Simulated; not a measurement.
SSr (charge -1), a ladder of basis sets

With the program's Python interface.

At the Python prompt:
```pycon
>>> import warnings
>>> import dft
>>> GEOMETRY = """
... Sr    0.00000    0.00000    0.00000
... S     0.00000    0.00000    2.79500
... """
>>> warnings.simplefilter("ignore", dft.DeckWarning)
>>> molecule = dft.Crystal.molecule()
>>> for line in GEOMETRY.strip().splitlines():
...     symbol, *xyz = line.split()
...     molecule = molecule.atom(symbol, [float(v) for v in xyz])
...
>>> model = molecule.calculation()
>>> model = model.functional("pbe0", dispersion="d3bj")
>>> model = model.charge(-1).spin("collinear", total=1)
>>> energies = {}
>>> for basis in ["def2-SVP", "def2-SVPD", "def2-TZVP", "def2-TZVPP"]:
...     r = model.basis(gaussian=basis).run(threads=1, pin="off").report
...     size = r["n_frozen"] + r["n_occupied"][0] + r["n_virtual"][0]
...     energies[basis] = (r["reference_energy_ev"] / 27.211386246, r["free_energy_ev"] / 27.211386246)
...     print(f"{basis:14s} {size:4d} orbitals  reference {energies[basis][0]:14.6f} Ha  total {energies[basis][1]:14.6f} Ha")
...
def2-SVP         41 orbitals  reference    -428.668290 Ha  total    -428.670193 Ha
def2-SVPD        53 orbitals  reference    -428.679304 Ha  total    -428.681206 Ha
def2-TZVP        70 orbitals  reference    -428.814365 Ha  total    -428.816267 Ha
def2-TZVPP       82 orbitals  reference    -428.814749 Ha  total    -428.816652 Ha
>>> last = energies["def2-TZVPP"][1]
>>> for basis, (_, total) in energies.items():
...     print(f"{basis:14s} lies {27.211386 * (total - last):9.4f} eV above def2-TZVPP")
...
def2-SVP       lies    3.9854 eV above def2-TZVPP
def2-SVPD      lies    3.6857 eV above def2-TZVPP
def2-TZVP      lies    0.0105 eV above def2-TZVPP
def2-TZVPP     lies    0.0000 eV above def2-TZVPP
```

Against def2-SVP: def2-SVPD -11.0 mHa, def2-TZVP -146.1 mHa and def2-TZVPP -146.5 mHa. From the first set to the last the time grows from 5.9 to 10.9 s.

What to keep in mind:
- The drop along the ladder measures the basis error, and is no property of the molecule.
- The geometry is a force-field or estimated start, not a minimum of this method, and the last set is no limit. Much of the fall in a total is atomic energy, which cancels in bond and reaction energies.
- def2 sets replace the cores of elements past krypton by effective core potentials.
- The run takes the species as open-shell (spin multiplicity 2), which needn't be its ground state.
- Total less reference energy is the dispersion correction.
- The spin state was assumed, and another may lie lower.
- It ran for 34 s on 1 thread of Arm Neoverse V2, on a shared host, peak memory 0.26 GiB.
